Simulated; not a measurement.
**AgOsO3: a trial structure relaxed**

The task: take a trial cell of AgOsO3 to zero force and stress.

Program: an electronic-structure code. Level of theory: DFT PBE, scalar-relativistic, plane waves, PAW. These are calculated values, not measurements.

## 1. The structure to begin with

It takes space group P6/mmm (No. 191, hexagonal). Conventional cell: a = 4.068 Å, b = 4.068 Å, c = 4.569 Å, α = 90.00°, β = 90.00°, γ = 120.00°. Ag (site symmetry 6/mmm) is surrounded by 2 Os at 2.28 Å. Around Os (site symmetry 6/mmm) lie 6 O at 2.03 Å and 2 Ag at 2.28 Å. O (site symmetry mmm) is surrounded by 2 Os at 2.03 Å and 4 O at 2.03 Å.

Structure file:

```
CELL_PARAMETERS angstrom
4.06829 0.00000 0.00000
-2.03415 3.52324 0.00000
0.00000 0.00000 4.56928
ATOMIC_POSITIONS crystal
Ag 0.00000 0.00000 0.00000
Os 0.00000 0.00000 0.50000
O 0.50000 0.00000 0.50000
O 0.00000 0.50000 0.50000
O 0.50000 0.50000 0.50000
```

Recipe of the guess: random cell by space group and Wyckoff sites (P6/mmm, No. 191). The dimensions are guesses.

## 2. The guess as it stands, on a coarse mesh

File input.yaml:

```yaml
crystal:
  lattice:
    - [4.06829227, 0.0, 0.0]
    - [-2.03414614, 3.52324446, 0.0]
    - [0.0, 0.0, 4.56928406]
  atoms:
    - { symbol: Ag, position: [0.0, 0.0, 0.0] }
    - { symbol: Os, position: [0.0, 0.0, 0.5], spin: 1.0 }
    - { symbol: O, position: [0.5, 0.0, 0.5] }
    - { symbol: O, position: [0.0, 0.5, 0.5] }
    - { symbol: O, position: [0.5, 0.5, 0.5] }
basis:
  ecutwfc: 420
kpoints:
  mp_grid: { grid: [6, 6, 4] }
hamiltonian:
  xc: pbe
scf:
  occupations: { method: gaussian, width: 0.1 }
  lower_state_search: "off"
output:
  forces: true
  stress: true
  eigenvalues: true
  populations: true
magnetization:
  spin_polarized: true
```

Launch:

```bash
dft run input.yaml --threads 1 --pin off --max-ram 2560MiB --backend cpu --events-out ev --progress --plain --runs-dir out
```

The program printed, shortened:

```text
Warning: RAYON_NUM_THREADS=1 ignored (pool sized by the plan → 1); use --threads N
[...]
Pseudopotentials: kind: paw
Pseudopotential: Ag, paw, valence charge 19, recommended cutoff 420 eV (normal), Ag.paw
Pseudopotential: Os, paw, valence charge 16, recommended cutoff 420 eV (normal), Os.paw
Pseudopotential: O, paw, valence charge 6, recommended cutoff 420 eV (normal), O.paw
Functional definition: PBE
[...]
Crystal: 5 atoms, lattice volume = 65.494 Å³
Basis set: ecut = 420 eV, 1299 PW (Γ), exchange–correlation on 60×60×64 points (8 copies of the dense FFT grid, shifted against one another)
Bands: 33, of which v1, the nominal top of the filled ones, is band 27 counted from 1 (26 counted from 0)
Symmetry: 24 space group operations
Space group: P6/mmm (ITA 191), of the structure as read, at distance tolerance 4.0e-5 Å
Magnetic group: BNS 191.233 (UNI 1463), of the structure as read, at distance tolerance 4.0e-5 Å
k-points: 21 of 144
[...]
Starting moments: Σ|m| = 1 μB on 1 of 5 sites
[...]
SCF iter   1: F=—  HF=-20669.003522 eV  |F-HF|=—  |Δ(HF+E_count)|=         —  Δρ=8.56e-2 (↑7.37e-2 ↓8.56e-2)  dr2=2.17e1  dr2_m=1.96e-1  M=0.666 μB ∫|m|=0.677 μB  β_m=0.30  ethr=3.10e-3  ⟨swp⟩=5.6  Hψ=5157  notcnv=0
[...]
spin=Collinear: Kerker preconditioning applied to the charge; magnetization (m = ρ↑ − ρ↓) channel mixes plain (no charge-response kernel on spin).
[...]
SCF converged after 22 iterations
Magnetization: 0.2818 μB (26.6409 up, 26.3591 down)
Absolute magnetization: 0.2894 μB (∫|ρ↑−ρ↓|, with the PAW one-centre terms)
Spin contamination: 0.0052 ħ² per cell (⟨S²⟩ above its minimum at these occupations)
Per-site moments (μB) at R_I (Å): [(0.00029259639785453675, 0.9424148373750001), (0.01835699508016082, 0.8390852811828831), (0.08301519760065773, 0.8390852811828831), (0.08301519760065783, 0.8390852811828831), (0.08301519760065801, 0.8390852811828831)]
Free energy (F): -20664.393122 eV
[...]
E sigma→0 (E₀):  -20664.381856 eV
Entropy (-TS):   -0.022533 eV (-4.507 meV/atom)
Fermi energy:    11.873361 eV
[...]
--- Forces (eV/Å), atoms counted from 1 ---
  atom   1  Ag     0.00000000     0.00000000     0.00000000
  atom   2  Os     0.00000000     0.00000000     0.00000000
  atom   3  O     -0.00000000    -0.00000000     0.00000000
  atom   4  O     -0.00000000     0.00000000     0.00000000
  atom   5  O      0.00000000     0.00000000     0.00000000
[...]
--- Stress (GPa, compression-positive) ---
       14.907245       0.000000       0.000000
        0.000000      14.907245       0.000000
        0.000000       0.000000      57.404419
  P = ⅓ Tr σ = 29.0730 GPa (290.730 kbar)
--- Band table (eV; the first three rows and the last of 42) ---
[...]
--- Löwdin populations: 5 sites ---
  site symbol       q [e]    m [muB]
     0     Ag     18.5051    -0.0009
     1     Os     14.9758     0.0217
     2      O      6.4479     0.0871
     3      O      6.4479     0.0871
     4      O      6.4479     0.0871
  spilling = 0.003311 (of n_electrons = 53.000000)
```

It took 20 s on 1 thread of Arm Neoverse N1, shared host; peak memory 0.37 GiB.

Site by site:

| atom | moment in the atom's sphere (μB) | Löwdin electrons |
| --- | --- | --- |
| Ag1 | 0.00 | 18.51 |
| Os2 | 0.02 | 14.98 |
| O3 | 0.08 | 6.45 |
| O4 | 0.08 | 6.45 |
| O5 | 0.08 | 6.45 |

The Löwdin counts miss 0.18 of the 53 electrons, which the atomic orbitals do not span, so they are no charges.

Read-out: pressure 29.1 GPa, largest force 0.00 eV/Å, gap on this mesh none (metal). A guess like this is first relaxed loosely on the coarse mesh.

## 3. A loose first relaxation

Changes to input.yaml since step 2:

```diff
@@ -27 +27,6 @@
   spin_polarized: true
+relax:
+  adjacent_minimum: "off"
+  f_tol: 0.04
+  max_steps: 70
+  cell: { stress_tol: 0.4 }
```

Launch:

```bash
dft run input.yaml --threads 1 --pin off --max-ram 2560MiB --backend cpu --events-out ev --progress --plain --runs-dir out
```

The program printed:

```text
Warning: RAYON_NUM_THREADS=1 ignored (pool sized by the plan → 1); use --threads N
Engine: dft, aarch64-unknown-linux-gnu
Pseudopotentials: kind: paw
Pseudopotential: Ag, paw, valence charge 19, recommended cutoff 420 eV (normal), Ag.paw
Pseudopotential: Os, paw, valence charge 16, recommended cutoff 420 eV (normal), Os.paw
Pseudopotential: O, paw, valence charge 6, recommended cutoff 420 eV (normal), O.paw
Functional definition: PBE
  parameter kappa = 0.804
  parameter beta = 0.06672455060314922
  exchange = pbe_x(kappa = kappa, mu = beta*pi^2/3)
  correlation = pbe_c(beta = beta)
Crystal: 5 atoms, lattice volume = 65.494 Å³
Basis set: ecut = 420 eV, 1299 PW (Γ), exchange–correlation on 60×60×64 points (8 copies of the dense FFT grid, shifted against one another)
Bands: 33, of which v1, the nominal top of the filled ones, is band 27 counted from 1 (26 counted from 0)
Symmetry: 24 space group operations
Space group: P6/mmm (ITA 191), of the structure as read, at distance tolerance 4.0e-5 Å
Magnetic group: BNS 191.233 (UNI 1463), of the structure as read, at distance tolerance 4.0e-5 Å
k-points: 21 of 144
Non-local potential: Ag, projectors of the file, l = 0: 3, l = 1: 2, l = 2: 2, l = 3: 1
Non-local potential: Os, projectors of the file, l = 0: 3, l = 1: 2, l = 2: 2, l = 3: 1
Non-local potential: O, projectors of the file, l = 0: 2, l = 1: 2, l = 2: 1
PAW form: soft (Blöchl's): semilocal exchange-correlation on the pseudo side does not see the compensation charge
PAW one-centre angular grid: Ag, 590 points (default); XC on 64 Gauss nodes
PAW one-centre angular grid: Os, 590 points (default); XC on 64 Gauss nodes
PAW one-centre angular grid: O, 110 points (default); XC on 64 Gauss nodes
Initial density: superposition of atomic densities (chi_scale 0.1, normalization cell, long waves kept (reshape's long-wave potential 0.15 eV rms))
Starting moments: Σ|m| = 1 μB on 1 of 5 sites
Initial wavefunctions: pseudopotential atomic-orbital guess
Functional: x = pbe(κ = 0.804, μ = 0.2195149727645171), c = pbe(β = 0.06672455060314922)
SCF iter   1: F=—  HF=-20669.003522 eV  |F-HF|=—  |Δ(HF+E_count)|=         —  Δρ=8.56e-2 (↑7.37e-2 ↓8.56e-2)  dr2=2.17e1  dr2_m=1.96e-1  M=0.666 μB ∫|m|=0.677 μB  β_m=0.30  ethr=3.10e-3  ⟨swp⟩=5.6  Hψ=5157  notcnv=0
preconditioner: auto → Kerker (q_TF=auto, 2.634 Å⁻¹)  [metal: Δε(μ)=0.025 eV  Ē_g=10.538 eV  σ=0.100 eV  W_gap=0.14  n_scr=20 (ndim 8)  ℏωp=27.9 eV  f_vac=0.116  D(μ)=4.06/eV (n_scr^D=40)]
spin=Collinear: Kerker preconditioning applied to the charge; magnetization (m = ρ↑ − ρ↓) channel mixes plain (no charge-response kernel on spin).
SCF iter   2: F=—  HF=-20665.943596 eV  |F-HF|=—  |Δ(HF+E_count)|=    3.06e0  Δρ=4.27e-2 (↑4.27e-2 ↓3.77e-2)  dr2=5.72e0  dr2_m=1.31e-1  M=0.481 μB ∫|m|=0.521 μB  β_m=0.30  ethr=3.10e-3  ⟨swp⟩=2.4  Hψ=2637  notcnv=0  defer=60
SCF iter   3: F=—  HF=-20664.889181 eV  |F-HF|=—  |Δ(HF+E_count)|=    1.05e0  Δρ=2.40e-2 (↑2.40e-2 ↓2.06e-2)  dr2=1.81e0  dr2_m=6.03e-2  M=0.464 μB ∫|m|=0.499 μB  β_m=0.30  ethr=3.10e-3  ⟨swp⟩=2.6  Hψ=2341  notcnv=0  defer=55
SCF iter   4: F=—  HF=-20664.431369 eV  |F-HF|=—  |Δ(HF+E_count)|=   4.58e-1  Δρ=1.54e-2 (↑1.54e-2 ↓1.47e-2)  dr2=2.48e-1  dr2_m=4.41e-2  M=0.408 μB ∫|m|=0.436 μB  β_m=0.30  ethr=3.10e-3  ⟨swp⟩=2.2  Hψ=2011  notcnv=0  defer=52
SCF iter   5: F=—  HF=-20664.404713 eV  |F-HF|=—  |Δ(HF+E_count)|=   2.67e-2  Δρ=1.34e-2 (↑9.04e-3 ↓1.34e-2)  dr2=3.23e-1  dr2_m=3.42e-2  M=0.297 μB ∫|m|=0.334 μB  β_m=0.30  ethr=4.68e-4  ⟨swp⟩=2.4  Hψ=3088  notcnv=0  defer=38
SCF iter   6: F=—  HF=-20664.429172 eV  |F-HF|=—  |Δ(HF+E_count)|=   2.45e-2  Δρ=2.05e-2 (↑2.05e-2 ↓1.58e-2)  dr2=7.98e-1  dr2_m=9.05e-3  M=0.455 μB ∫|m|=0.469 μB  β_m=0.30  ethr=4.68e-4  ⟨swp⟩=2.0  Hψ=2173  notcnv=0  defer=38
SCF iter   7: F=—  HF=-20664.410864 eV  |F-HF|=—  |Δ(HF+E_count)|=   1.83e-2  Δρ=1.28e-2 (↑9.78e-3 ↓1.28e-2)  dr2=3.39e-1  dr2_m=1.96e-2  M=0.230 μB ∫|m|=0.266 μB  β_m=0.30  ethr=4.68e-4  ⟨swp⟩=2.6  Hψ=2360  notcnv=0  defer=40
SCF iter   8: F=—  HF=-20664.382260 eV  |F-HF|=—  |Δ(HF+E_count)|=   2.86e-2  Δρ=8.14e-3 (↑4.47e-3 ↓8.14e-3)  dr2=5.26e-2  dr2_m=1.24e-2  M=0.239 μB ∫|m|=0.262 μB  β_m=0.30  ethr=4.68e-4  ⟨swp⟩=1.1  Hψ=1352  notcnv=0  defer=40
SCF iter   9: F=—  HF=-20664.382963 eV  |F-HF|=—  |Δ(HF+E_count)|=   7.03e-4  Δρ=6.43e-3 (↑3.14e-3 ↓6.43e-3)  dr2=2.72e-2  dr2_m=8.51e-3  M=0.232 μB ∫|m|=0.251 μB  β_m=0.30  ethr=9.92e-5  ⟨swp⟩=1.1  Hψ=1726  notcnv=0  defer=37
SCF iter  10: F=—  HF=-20664.382929 eV  |F-HF|=—  |Δ(HF+E_count)|=   3.44e-5  Δρ=3.85e-3 (↑3.85e-3 ↓2.62e-3)  dr2=1.52e-3  dr2_m=6.17e-3  M=0.271 μB ∫|m|=0.284 μB  β_m=0.30  ethr=5.14e-5  ⟨swp⟩=1.0  Hψ=1343  notcnv=0  defer=37
Mixer restart at iter 10: flushing history
spin-set hold released at iteration 10 (site moments contracting): the magnetisation degrees of freedom join the quasi-Newton model from the next iteration; the mixer history was flushed
SCF iter  11: F=—  HF=-20664.384465 eV  |F-HF|=—  |Δ(HF+E_count)|=   1.54e-3  Δρ=3.45e-3 (↑2.75e-3 ↓3.45e-3)  dr2=5.03e-4  dr2_m=5.74e-3  M=0.266 μB ∫|m|=0.278 μB  β_m=0.65  ethr=2.87e-6  ⟨swp⟩=1.8  Hψ=1670  notcnv=0  defer=37
SCF iter  12: F=—  HF=-20664.387713 eV  |F-HF|=—  |Δ(HF+E_count)|=   3.25e-3  Δρ=4.03e-3 (↑4.03e-3 ↓2.32e-3)  dr2=2.14e-3  dr2_m=6.03e-3  M=0.303 μB ∫|m|=0.312 μB  β_m=0.56  ethr=9.49e-7  ⟨swp⟩=2.0  Hψ=2119  notcnv=0  defer=37
SCF iter  13: F=—  HF=-20664.391736 eV  |F-HF|=—  |Δ(HF+E_count)|=   4.02e-3  Δρ=4.06e-3 (↑4.06e-3 ↓1.46e-3)  dr2=5.17e-3  dr2_m=4.42e-3  M=0.335 μB ∫|m|=0.343 μB  β_m=0.49  ethr=9.49e-7  ⟨swp⟩=2.0  Hψ=2129  notcnv=0  defer=37
SCF iter  14: F=—  HF=-20664.393074 eV  |F-HF|=—  |Δ(HF+E_count)|=   1.34e-3  Δρ=7.89e-4 (↑7.89e-4 ↓6.01e-4)  dr2=2.88e-4  dr2_m=2.24e-4  M=0.343 μB ∫|m|=0.351 μB  β_m=0.81  ethr=9.49e-7  ⟨swp⟩=2.6  Hψ=2407  notcnv=0  defer=37
SCF iter  15: F=—  HF=-20664.392875 eV  |F-HF|=—  |Δ(HF+E_count)|=   1.99e-4  Δρ=1.05e-3 (↑4.60e-4 ↓1.05e-3)  dr2=5.40e-4  dr2_m=2.96e-4  M=0.334 μB ∫|m|=0.343 μB  β_m=0.84  ethr=5.43e-7  ⟨swp⟩=2.0  Hψ=2276  notcnv=0  defer=37
SCF iter  16: F=—  HF=-20664.393190 eV  |F-HF|=—  |Δ(HF+E_count)|=   3.14e-4  Δρ=5.03e-4 (↑2.70e-4 ↓5.03e-4)  dr2=8.88e-5  dr2_m=8.27e-5  M=0.310 μB ∫|m|=0.319 μB  β_m=0.92  ethr=5.43e-7  ⟨swp⟩=2.0  Hψ=1822  notcnv=0  defer=37
SCF iter  17: F=—  HF=-20664.393117 eV  |F-HF|=—  |Δ(HF+E_count)|=   7.21e-5  Δρ=8.56e-5 (↑8.56e-5 ↓8.07e-5)  dr2=2.31e-6  dr2_m=3.35e-6  M=0.290 μB ∫|m|=0.298 μB  β_m=0.96  ethr=1.67e-7  ⟨swp⟩=2.0  Hψ=2188  notcnv=0  defer=37
SCF iter  18: F=—  HF=-20664.393122 eV  |F-HF|=—  |Δ(HF+E_count)|=   4.32e-6  Δρ=2.82e-5 (↑2.82e-5 ↓2.52e-5)  dr2=2.84e-7  dr2_m=3.18e-7  M=0.285 μB ∫|m|=0.292 μB  β_m=0.93  ethr=4.36e-9  ⟨swp⟩=2.0  Hψ=2500  notcnv=0  defer=37
SCF iter  19: F=—  HF=-20664.393121 eV  |F-HF|=—  |Δ(HF+E_count)|=   4.38e-7  Δρ=4.92e-5 (↑2.55e-5 ↓4.92e-5)  dr2=7.84e-7  dr2_m=7.41e-7  M=0.285 μB ∫|m|=0.292 μB  β_m=0.96  ethr=1.89e-10  ⟨swp⟩=9.5  Hψ=5901  notcnv=0  recentre
iter 20 did not close the SCF: its close was put off for a magnetic moment that had not settled (scf_convergence_deferred on its scf_iter line)
SCF iter  20: F=-20664.393122 eV  HF=-20664.393122 eV  |F-HF|=7.53e-10  |Δ(HF+E_count)|=   9.64e-7  Δρ=4.90e-6 (↑4.90e-6 ↓2.79e-6)  dr2=2.54e-8  dr2_m=6.39e-9  M=0.282 μB ∫|m|=0.289 μB  β_m=0.98  ethr=1.89e-10  ⟨swp⟩=3.3  Hψ=5346  notcnv=0
iter 21 did not close the SCF: its close was put off for a magnetic moment that had not settled (scf_convergence_deferred on its scf_iter line)
SCF iter  21: F=-20664.393122 eV  HF=-20664.393122 eV  |F-HF|=1.15e-9  |Δ(HF+E_count)|=   1.30e-8  Δρ=9.83e-7 (↑9.83e-7 ↓9.42e-7)  dr2=2.03e-9  dr2_m=2.65e-10  M=0.282 μB ∫|m|=0.289 μB  β_m=0.99  ethr=4.79e-11  ⟨swp⟩=2.0  Hψ=4117  notcnv=0
SCF iter  22: F=-20664.393122 eV  HF=-20664.393122 eV  |F-HF|=3.64e-11  |Δ(HF+E_count)|=   1.94e-9  Δρ=4.67e-7 (↑4.67e-7 ↓3.81e-7)  dr2=6.39e-10  dr2_m=2.04e-11  M=0.282 μB ∫|m|=0.289 μB  ethr=3.82e-12  ⟨swp⟩=1.1  Hψ=3483  notcnv=0
SCF 1 converged in 22 iterations: F = -20664.393122 eV  dr2 = 6.39e-10
relax step   1: F+E_penalty+E_count = -20664.39312231 eV  Δ(F+E_penalty+E_count) = +0.000e0 eV  max|allowed force component| = 1.323e-29 eV/Å  Δτ_max = 0.0000 Å  P = +29.073 GPa  Ω = 65.494 Å³  (22 SCF iters, dr2 threshold 1.00e-7 eV, accepted)
[... from here on, the SCF cycles and remarks between the steps are left out ...]
relax step   2: F+E_penalty+E_count = -20665.32568358 eV  Δ(F+E_penalty+E_count) = -9.326e-1 eV  max|allowed force component| = 1.864e-29 eV/Å  Δτ_max = 0.0000 Å  P = +14.611 GPa  Ω = 69.989 Å³  energy of the carried Pulay correction = -1.755e-2 eV  (13 SCF iters, dr2 threshold 5.00e-7 eV, accepted)
relax step   3: F+E_penalty+E_count = -20665.76092240 eV  Δ(F+E_penalty+E_count) = -4.352e-1 eV  max|allowed force component| = 6.942e-30 eV/Å  Δτ_max = 0.0000 Å  P = +4.582 GPa  Ω = 74.341 Å³  energy of the carried Pulay correction = -3.381e-2 eV  (16 SCF iters, dr2 threshold 5.00e-7 eV, accepted)
relax step   4: F+E_penalty+E_count = -20665.86776797 eV  Δ(F+E_penalty+E_count) = -1.068e-1 eV  max|allowed force component| = 3.405e-30 eV/Å  Δτ_max = 0.0000 Å  P = +0.977 GPa  Ω = 76.702 Å³  energy of the carried Pulay correction = -4.387e-2 eV  (16 SCF iters, dr2 threshold 5.00e-7 eV, accepted)
relax step   5: F+E_penalty+E_count = -20665.86909101 eV  Δ(F+E_penalty+E_count) = -1.323e-3 eV  max|allowed force component| = 1.449e-29 eV/Å  Δτ_max = 0.0000 Å  P = -0.184 GPa  Ω = 77.213 Å³  energy of the carried Pulay correction = -4.519e-2 eV  (12 SCF iters, dr2 threshold 5.00e-7 eV, accepted)
relax step   6: F+E_penalty+E_count = -20666.05266352 eV  Δ(F+E_penalty+E_count) = -1.836e-1 eV  max|allowed force component| = 1.504e-29 eV/Å  Δτ_max = 0.0000 Å  P = +2.710 GPa  Ω = 77.213 Å³  stress off target by 5.91e0 GPa  SCF on the basis re-selected at this cell (its energy is not comparable with the rows above)  (14 SCF iters)
relax step   7: F+E_penalty+E_count = -20666.08895259 eV  Δ(F+E_penalty+E_count) = -3.629e-2 eV  max|allowed force component| = 1.052e-29 eV/Å  Δτ_max = 0.0000 Å  P = +0.701 GPa  Ω = 79.262 Å³  energy of the carried Pulay correction = -8.072e-3 eV  (14 SCF iters, dr2 threshold 5.00e-7 eV, accepted)
relax step   8: F+E_penalty+E_count = -20666.08823147 eV  Δ(F+E_penalty+E_count) = +7.211e-4 eV  max|allowed force component| = 1.578e-29 eV/Å  Δτ_max = 0.0000 Å  P = -0.049 GPa  Ω = 80.126 Å³  energy of the carried Pulay correction = -1.190e-2 eV  (12 SCF iters, dr2 threshold 5.00e-7 eV, accepted)
relax step   9: F+E_penalty+E_count = -20666.10308176 eV  Δ(F+E_penalty+E_count) = -1.485e-2 eV  max|allowed force component| = 1.609e-29 eV/Å  Δτ_max = 0.0000 Å  P = +0.044 GPa  Ω = 80.126 Å³  stress off target by 1.97e-1 GPa  SCF on the basis re-selected at this cell (its energy is not comparable with the rows above)  (11 SCF iters)
basis re-selected at this cell: Δ(F+E_penalty+E_count) = -1.485e-2 eV, ΔP = +0.094 GPa vs the last step (what re-selecting the basis moved, of the pressure what is left beyond the Pulay correction that the steps carried, after the strain that the cell walked since its last selection, with what the two solves' SCF thresholds leave and, on support functions, any second-order correction that the steps lacked; it is no measure of the basis error at this ecutwfc). The dense FFT grid was sized anew with the basis: this SCF ran on 30×30×40 points, the steps before it on 30×30×36, so part of this shift can come from that change (see relax.cell in the input reference). This SCF's stress stands 1.97e-1 GPa from its target on what of the cell is left free (relax.cell.stress_tol is 4.00e-1 GPa) and its largest allowed force component is 1.61e-29 eV/Å (relax.f_tol is 4.00e-2 eV/Å): within both
SCF converged after 11 iterations
Magnetization: 0.5305 μB (26.7653 up, 26.2347 down)
Absolute magnetization: 0.5624 μB (∫|ρ↑−ρ↓|, with the PAW one-centre terms)
Spin contamination: 0.0026 ħ² per cell (⟨S²⟩ above its minimum at these occupations)
Per-site moments (μB) at R_I (Å): [(0.0014648998346827517, 1.1180646681738458), (0.1611836629871812, 0.8520769542781242), (0.0980888114569004, 0.8520769542781242), (0.09808881145690043, 0.8520769542781245), (0.0980888114569002, 0.8520769542781242)]
Free energy (F): -20666.103082 eV
Harris-Foulkes:  -20666.103082 eV  (|F-HF|=1.38e-9)
Internal energy: -20666.075233 eV  (E = F + TS)
E sigma→0 (E₀):  -20666.089157 eV
Entropy (-TS):   -0.027849 eV (-5.570 meV/atom)
Fermi energy:    8.706792 eV
--- Per-component energies (eV) ---
  E_band       = -739.254166
  E_kinetic    = 1603.094293
  E_local      = -6270.874355  (includes V_loc(G=0)·N_el)
  E_nonlocal   = 225.366983
  E_hartree    = 2610.460729
  E_xc         = -664.892259
  E_vxc        = -790.475188  (∫ρ·V_xc dr)
  E_paw        = -13386.509146  (= ΣΔE_a)
  E_vpaw       = -727.293382  (= ΣTr[D̂ρ^β])
  E_aug_tail   = 0.007237  (compensation charges beyond the density's cutoff)
  E_ewald      = -4782.728715
  E_smearing   = -0.027849  (= −TS)
  E_closure    = 0.000000  (closes the sum)
  Σ components = -20666.103082   (vs F -20666.103082, Δ=0.00e0)
--- Forces (eV/Å), atoms counted from 1 ---
  atom   1  Ag    -0.00000000     0.00000000     0.00000000
  atom   2  Os     0.00000000    -0.00000000     0.00000000
  atom   3  O      0.00000000     0.00000000    -0.00000000
  atom   4  O      0.00000000     0.00000000     0.00000000
  atom   5  O      0.00000000    -0.00000000     0.00000000
  max |Σ_I F_I| component: 4.58e-29 eV/Å
--- Stress (GPa, compression-positive) ---
       -0.031947       0.000000       0.000000
        0.000000      -0.031947      -0.000000
        0.000000      -0.000000       0.197019
  P = ⅓ Tr σ = 0.0444 GPa (0.444 kbar)
--- Band table (eV; the first three rows and the last of 42) ---
  k-point 0 ↑: bands = ["-82.3688", "-78.7591", "-45.9674", "-45.8388", "-45.8388", "-38.4488", "-38.4488", "-37.5424", "-12.9563", "-9.1569", "-9.1569", "0.6407", "2.1640", "2.1640", "3.1317", "3.4939", "4.7553", "4.7553", "5.3025", "5.3025", "5.9463", "6.4104", "6.4104", "7.0647", "7.1986", "7.1986", "8.1685", "8.1685", "9.5507", "9.5507", "10.3781", "13.3644", "15.2116"]
[... 3 lines left out ...]
--- Relaxed structure (7 steps of the walk, 7 accepted, 2 SCFs on fresh bases) ---
  F+E_penalty+E_count = -20666.10308176 eV   max|allowed force component| = 1.609e-29 eV/Å   (the final SCF, on the basis selected at the relaxed cell)
  cell:  # Å, volume = 80.1260 Å³
    - [4.1312822025606035, 2.931447392627456e-9, 0.0]
    - [-2.0656411038190097, 3.5777953361542885, 0.0]
    - [0.0, 0.0, 5.42091960326713]
  atoms:
    - { symbol: Ag, position: [-7.589236409771506e-36, -7.288471243047222e-36, 0.0] }
    - { symbol: Os, position: [-5.859100830982842e-35, -6.195200557074985e-35, 0.5] }
    - { symbol: O, position: [0.49999999999999994, -1.0339757656912846e-25, 0.5] }
    - { symbol: O, position: [0.0, 0.49999999999999994, 0.5] }
    - { symbol: O, position: [0.5, 0.4999999999999999, 0.5] }
--- Löwdin populations: 5 sites ---
  site symbol       q [e]    m [muB]
     0     Ag     18.6593    -0.0094
     1     Os     14.9052     0.2244
     2      O      6.4257     0.1049
     3      O      6.4257     0.1049
     4      O      6.4257     0.1049
  spilling = 0.002987 (of n_electrons = 53.000000)
```

Run time: 2.2 min. Hardware: 1 thread of Arm Neoverse N1, shared host; peak memory 0.42 GiB.

Relaxation path:

```
step  E - E(step 1) (eV/cell)  largest force component (eV/Å)  pressure (GPa)  volume (Å³)
   1                   0.0000                          0.0000           29.07        65.49
   2                  -0.9326                          0.0000           14.61        69.99
   3                  -1.3678                          0.0000            4.58        74.34
   4                  -1.4746                          0.0000            0.98        76.70
   5                  -1.4760                          0.0000           -0.18        77.21
   6                  -1.6595                          0.0000            2.71        77.21
   7                  -1.6958                          0.0000            0.70        79.26
   8                  -1.6951                          0.0000           -0.05        80.13
   9                  -1.7100                          0.0000            0.04        80.13
```

Step 1 is the start. Steps 6, 9 each repeat the geometry before them on a plane-wave basis chosen anew, so the energy can jump there without any move.

|  | before | after | change |
| --- | --- | --- | --- |
| a (Å) | 4.068 | 4.131 | +1.5 % |
| b (Å) | 4.068 | 4.131 | +1.5 % |
| c (Å) | 4.569 | 5.421 | +18.6 % |
| volume (Å³/atom) | 13.10 | 16.03 | +22.3 % |
| shortest distance (Å) | 2.034 | 2.066 | +1.5 % |
| space group (0.01 Å) | P6/mmm | P6/mmm | same |

The run keeps the 24 symmetry operations of the start, so it could not have lowered the symmetry.

Per atom:

| atom | moment in the atom's sphere (μB) | Löwdin electrons |
| --- | --- | --- |
| Ag1 | 0.00 | 18.66 |
| Os2 | 0.16 | 14.91 |
| O3 | 0.10 | 6.43 |
| O4 | 0.10 | 6.43 |
| O5 | 0.10 | 6.43 |

The Löwdin counts miss 0.16 of the 53 electrons, which the atomic orbitals do not span, so they are no charges.

(Part 1 of 2 ends here.)
